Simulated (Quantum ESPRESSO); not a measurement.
# TiSe (Pm-3m) in Quantum ESPRESSO: notebook, part 3 of 4

Quantum ESPRESSO 7.5.

**5. Phonons, LDA, target pressure 50 GPa, at which the enthalpy is minimised**

File pw.in:

```
&CONTROL
  calculation = 'scf'
  prefix = 'pwscf'
  outdir = './tmp'
  pseudo_dir = './pseudo'
  tprnfor = .true.
  tstress = .true.
  disk_io = 'low'
/
&SYSTEM
  ibrav = 0
  nat = 2
  ntyp = 2
  ecutwfc = 45
  ecutrho = 360
  nbnd = 15
  occupations = 'smearing'
  smearing = 'mv'
  degauss = 0.01469973
/
&ELECTRONS
  conv_thr = 4d-10
  electron_maxstep = 120
  mixing_beta = 0.5
/
ATOMIC_SPECIES
Ti    47.8670 ti_lda_v1.4.uspp.F.UPF
Se    78.9710 se_lda_v1.uspp.F.UPF
CELL_PARAMETERS angstrom
   3.4034008100    0.0000000000    0.0000000000
   0.0000000000    3.4034008100    0.0000000000
   0.0000000000    0.0000000000    3.4034008100
ATOMIC_POSITIONS crystal
Ti     0.0000000000    0.0000000000    0.0000000000
Se     0.5000000000    0.5000000000    0.5000000000
K_POINTS automatic
8 8 8 0 0 0
```

File relax.in:

```
&CONTROL
  calculation = 'vc-relax'
  prefix = 'pwscf'
  outdir = './tmp'
  pseudo_dir = './pseudo'
  tprnfor = .true.
  tstress = .true.
  disk_io = 'low'
  nstep = 40
  forc_conv_thr = 0.0001
  etot_conv_thr = 1d-06
/
&SYSTEM
  ibrav = 0
  nat = 2
  ntyp = 2
  ecutwfc = 45
  ecutrho = 360
  nbnd = 15
  occupations = 'smearing'
  smearing = 'mv'
  degauss = 0.01469973
/
&ELECTRONS
  conv_thr = 4d-10
  electron_maxstep = 120
  mixing_beta = 0.5
/
&IONS
  ion_dynamics = 'bfgs'
/
&CELL
  cell_dynamics = 'bfgs'
  press = 500
  press_conv_thr = 0.2
/
ATOMIC_SPECIES
Ti    47.8670 ti_lda_v1.4.uspp.F.UPF
Se    78.9710 se_lda_v1.uspp.F.UPF
CELL_PARAMETERS angstrom
   3.4034008100    0.0000000000    0.0000000000
   0.0000000000    3.4034008100    0.0000000000
   0.0000000000    0.0000000000    3.4034008100
ATOMIC_POSITIONS crystal
Ti     0.0000000000    0.0000000000    0.0000000000
Se     0.5000000000    0.5000000000    0.5000000000
K_POINTS automatic
8 8 8 0 0 0
```

File scf2.in:

```
&CONTROL
  calculation = 'scf'
  prefix = 'pwscf'
  outdir = './tmp'
  pseudo_dir = './pseudo'
  tprnfor = .true.
  tstress = .true.
  disk_io = 'low'
/
&SYSTEM
  ibrav = 0
  nat = 2
  ntyp = 2
  ecutwfc = 45
  ecutrho = 360
  nbnd = 15
  occupations = 'smearing'
  smearing = 'mv'
  degauss = 0.01469973
/
&ELECTRONS
  conv_thr = 1d-13
  electron_maxstep = 120
  mixing_beta = 0.5
  startingpot = 'file'
  startingwfc = 'file'
/
ATOMIC_SPECIES
Ti    47.8670 ti_lda_v1.4.uspp.F.UPF
Se    78.9710 se_lda_v1.uspp.F.UPF
CELL_PARAMETERS angstrom
   2.9064949866    0.0000000000    0.0000000000
   0.0000000000    2.9064949866    0.0000000000
   0.0000000000    0.0000000000    2.9064949866
ATOMIC_POSITIONS crystal
Ti     0.0000000000    0.0000000000    0.0000000000
Se     0.5000000000    0.5000000000    0.5000000000
K_POINTS automatic
8 8 8 0 0 0
```

File ph.in:

```
phonons of TiSe
&INPUTPH
  prefix = 'pwscf'
  outdir = './tmp'
  tr2_ph = 1d-18
  fildyn = 'dyn'
  niter_ph = 90
  alpha_mix(1) = 0.4
/
0.0000000000 0.0000000000 0.0000000000
```

File dynmat.in:

```
&INPUT
  fildyn = 'dyn'
  asr = 'crystal'
  filout = 'dynmat.disp'
  fileig = 'dynmat.eig'
/
```

Potentials or basis: GBRV 1.5 LDA.

The run is started by

```bash
$ OMP_NUM_THREADS=1 pw.x -in pw.in > pw.out
$ OMP_NUM_THREADS=1 pw.x -in relax.in > relax.out
$ OMP_NUM_THREADS=1 pw.x -in scf2.in > scf2.out
$ OMP_NUM_THREADS=1 ph.x -in ph.in > ph.out
$ OMP_NUM_THREADS=1 dynmat.x -in dynmat.in > dynmat.out
```

pw.out:

```text
This program is part of the open-source Quantum ESPRESSO suite
     for quantum simulation of materials; please cite
[... 9 lines left out ...]
     --------------------
     sticks:   dense  smooth     PW     G-vecs:    dense   smooth      PW
     Sum        1201     593    185                30839    10827    1935

     Using Slab Decomposition

     bravais-lattice index     =            0
     lattice parameter (alat)  =       6.4315  a.u.
     unit-cell volume          =     266.0332 (a.u.)^3
     number of atoms/cell      =            2
     number of atomic types    =            2
     number of electrons       =        18.00
     number of Kohn-Sham states=           15
     kinetic-energy cutoff     =      45.0000  Ry
     charge density cutoff     =     360.0000  Ry
     scf convergence threshold =      4.0E-10
     mixing beta               =       0.5000
     number of iterations used =            8  plain     mixing
     Exchange-correlation= SLA  PZ   NOGX NOGC
                           (   1   1   0   0   0   0   0)

     celldm(1)=   6.431495  celldm(2)=   0.000000  celldm(3)=   0.000000
     celldm(4)=   0.000000  celldm(5)=   0.000000  celldm(6)=   0.000000

     crystal axes: (cart. coord. in units of alat)
               a(1) = (   1.000000   0.000000   0.000000 )
               a(2) = (   0.000000   1.000000   0.000000 )
               a(3) = (   0.000000   0.000000   1.000000 )

     reciprocal axes: (cart. coord. in units 2 pi/alat)
               b(1) = (  1.000000  0.000000  0.000000 )
               b(2) = (  0.000000  1.000000  0.000000 )
               b(3) = (  0.000000  0.000000  1.000000 )

     PseudoPot. # 1 for Ti read from file:
     ti_lda_v1.4.uspp.F.UPF
     Pseudo is Ultrasoft + core correction, Zval = 12.0
     Generated by new atomic code, or converted to UPF format
     Using radial grid of  851 points,  6 beta functions with:
                l(1) =   0
                l(2) =   0
                l(3) =   1
                l(4) =   1
                l(5) =   2
                l(6) =   2
     Q(r) pseudized with  6 coefficients,  rinner =    1.000   1.000   1.000
                                                       1.000   1.000

     PseudoPot. # 2 for Se read from file:
     se_lda_v1.uspp.F.UPF
     Pseudo is Ultrasoft + core correction, Zval =  6.0
     Generated by new atomic code, or converted to UPF format
     Using radial grid of  877 points,  6 beta functions with:
                l(1) =   0
                l(2) =   0
                l(3) =   1
                l(4) =   1
                l(5) =   2
                l(6) =   2
     Q(r) pseudized with  8 coefficients,  rinner =    1.300   1.300   1.300
                                                       1.300   1.300

     atomic species   valence    mass     pseudopotential
     Ti               12.00    47.86700     Ti( 1.00)
     Se                6.00    78.97100     Se( 1.00)

     48 Sym. Ops., with inversion, found

   Cartesian axes

     site n.     atom                  positions (alat units)
         1        Ti     tau(   1) = (   0.0000000   0.0000000   0.0000000  )
         2        Se     tau(   2) = (   0.5000000   0.5000000   0.5000000  )

     number of k points=    35  Marzari-Vanderbilt smearing, width (Ry)=  0.0147
                       cart. coord. in units 2pi/alat
        k(    1) = (   0.0000000   0.0000000   0.0000000), wk =   0.0039062
        k(    2) = (   0.0000000   0.0000000   0.1250000), wk =   0.0234375
        k(    3) = (   0.0000000   0.0000000   0.2500000), wk =   0.0234375
        k(    4) = (   0.0000000   0.0000000   0.3750000), wk =   0.0234375
        k(    5) = (   0.0000000   0.0000000  -0.5000000), wk =   0.0117188
        k(    6) = (   0.0000000   0.1250000   0.1250000), wk =   0.0468750
[... 27 lines left out ...]
        k(   34) = (   0.3750000  -0.5000000  -0.5000000), wk =   0.0234375
        k(   35) = (  -0.5000000  -0.5000000  -0.5000000), wk =   0.0039062

     Dense  grid:    30839 G-vectors     FFT dimensions: (  40,  40,  40)

     Smooth grid:    10827 G-vectors     FFT dimensions: (  27,  27,  27)

     Check: negative core charge=   -0.000007

     Initial potential from superposition of free atoms

     starting charge      16.9999, renormalised to      18.0000

     negative rho (up, down):  7.935E-04 0.000E+00
     Starting wfcs are   14 randomized atomic wfcs +    1 random wfcs

     Self-consistent Calculation

     iteration #  1     ecut=    45.00 Ry     beta= 0.50
     Davidson diagonalization with overlap
     ethr =  1.00E-02,  avg # of iterations =  4.2

     negative rho (up, down):  7.399E-04 0.000E+00
[... 85 lines left out ...]
     iteration # 11     ecut=    45.00 Ry     beta= 0.50
     Davidson diagonalization with overlap
     ethr =  4.15E-12,  avg # of iterations =  1.0

     negative rho (up, down):  4.880E-04 0.000E+00

     End of self-consistent calculation

          k = 0.0000 0.0000 0.0000 (  1357 PWs)   bands (ev):

   -46.6390 -23.1442 -23.1442 -23.1442  -4.3370   8.8135   8.8135   8.8135
     9.1568   9.1568  11.4163  11.4163  11.4163  11.7236  18.0682
[... 163 lines left out ...]
   -46.6224 -23.2054 -23.2054 -23.1931  -2.0466   5.2587   5.2587   5.7196
    11.2021  11.9081  11.9081  12.1703  13.0889  13.3300  14.3977

          k =-0.5000-0.5000-0.5000 (  1376 PWs)   bands (ev):

   -46.6216 -23.2039 -23.2039 -23.2039  -1.8957   5.2472   5.2472   5.2472
    12.1767  12.1767  12.7824  12.7824  13.1866  13.1866  13.1866

     the Fermi energy is    10.4728 ev

!    total energy              =    -162.52230372 Ry
     estimated scf accuracy    <          1.0E-10 Ry
     smearing contrib. (-TS)   =       0.00035474 Ry
     internal energy E=F+TS    =    -162.52265846 Ry

     The total energy is F=E-TS. E is the sum of the following terms:
     one-electron contribution =     -48.75411089 Ry
     hartree contribution      =      30.67095034 Ry
     xc contribution           =     -47.07608788 Ry
     ewald contribution        =     -97.36341003 Ry

     convergence has been achieved in  11 iterations

     negative rho (up, down):  4.880E-04 0.000E+00

     Forces acting on atoms (cartesian axes, Ry/au):

     atom    1 type  1   force =     0.00000000    0.00000000    0.00000000
     atom    2 type  2   force =     0.00000000    0.00000000    0.00000000

     Total force =     0.000000     Total SCF correction =     0.000000

     Computing stress (Cartesian axis) and pressure

     negative rho (up, down):  4.880E-04 0.000E+00
          total   stress  (Ry/bohr**3)                   (kbar)     P=     -206.11
  -0.00140108   0.00000000   0.00000000         -206.11        0.00        0.00
   0.00000000  -0.00140108   0.00000000            0.00     -206.11        0.00
   0.00000000   0.00000000  -0.00140108            0.00        0.00     -206.11

=------------------------------------------------------------------------------=
   JOB DONE.
=------------------------------------------------------------------------------=
```

It took 99 s on 1 thread of AMD EPYC 9R45 (Zen 5), shared host; peak memory 0.16 GiB.

What came out:

* Free energy: -2211.1723 eV
* Relaxed volume: 12.28 Å³/atom
* Relaxed cell: a = 2.906 Å, b = 2.906 Å, c = 2.906 Å, α = 90.00°, β = 90.00°, γ = 90.00°
* Space group after relaxing (to 0.05 Å): Pm-3m (No. 221)
* Pressure after relaxing: 50.0 GPa
* Band gap on the k mesh: none (metal or under the smearing width)
* Highest phonon frequency at Γ: 293 cm⁻¹

Step by step:
```csv
step,energy change (eV),largest force (eV/Å),pressure (GPa),volume (Å³)
1,0.0000,0.0000,-20.61,39.42
2,-0.4679,0.0000,24.23,26.87
3,0.7679,0.0000,79.19,22.76
4,-0.0113,0.0000,47.07,24.77
5,0.0485,0.0000,49.72,24.57
6,0.0550,0.0000,50.00,24.55
7,0.0549,0.0000,50.00,24.55
```

Final structure:
```
Ti Se
1.0
     2.90649    0.00000    0.00000
     0.00000    2.90649    0.00000
     0.00000    0.00000    2.90649
Ti Se
1 1
Direct
  0.00000 0.00000 0.00000
  0.50000 0.50000 0.50000
```

Levels at points of the mesh, in eV from the Fermi level:
| k point | band 6 | band 7 | band 8 | band 9 | band 10 | band 11 | band 12 | band 13 |
| --- | --- | --- | --- | --- | --- | --- | --- | --- |
| (0.00, 0.00, 0.00) | -2.82 | -2.82 | -1.33 | -1.33 | -1.33 | 1.92 | 1.92 | 1.92 |
| (0.00, 0.00, -0.50) | -9.75 | -3.04 | -3.04 | -1.50 | 2.22 | 3.26 | 5.74 | 5.74 |
| (0.00, -0.50, -0.50) | -7.04 | -7.04 | -2.46 | 0.20 | 0.20 | 0.85 | 2.13 | 3.46 |
| (-0.50, -0.50, -0.50) | -8.12 | -8.12 | -8.12 | 3.15 | 3.15 | 3.56 | 3.56 | 5.73 |

Phonon frequencies in cm⁻¹ (negative: imaginary):
```
              q point           frequencies
(0.000, 0.000, 0.000)  -8 -8 -8 293 293 293
```

Optical modes at Γ, degenerate ones joined:
| cm⁻¹ | components | symmetry | active in |
| --- | --- | --- | --- |
| 293 | 3 | T1u | IR |

Caveat: the mesh is thin for the phonons of a metal; the volume moved by over 15 % at a fixed basis, so the end points are rough; the cell is more than 3 GPa from zero pressure, which shifts response properties.

[end of part 3 of 4]
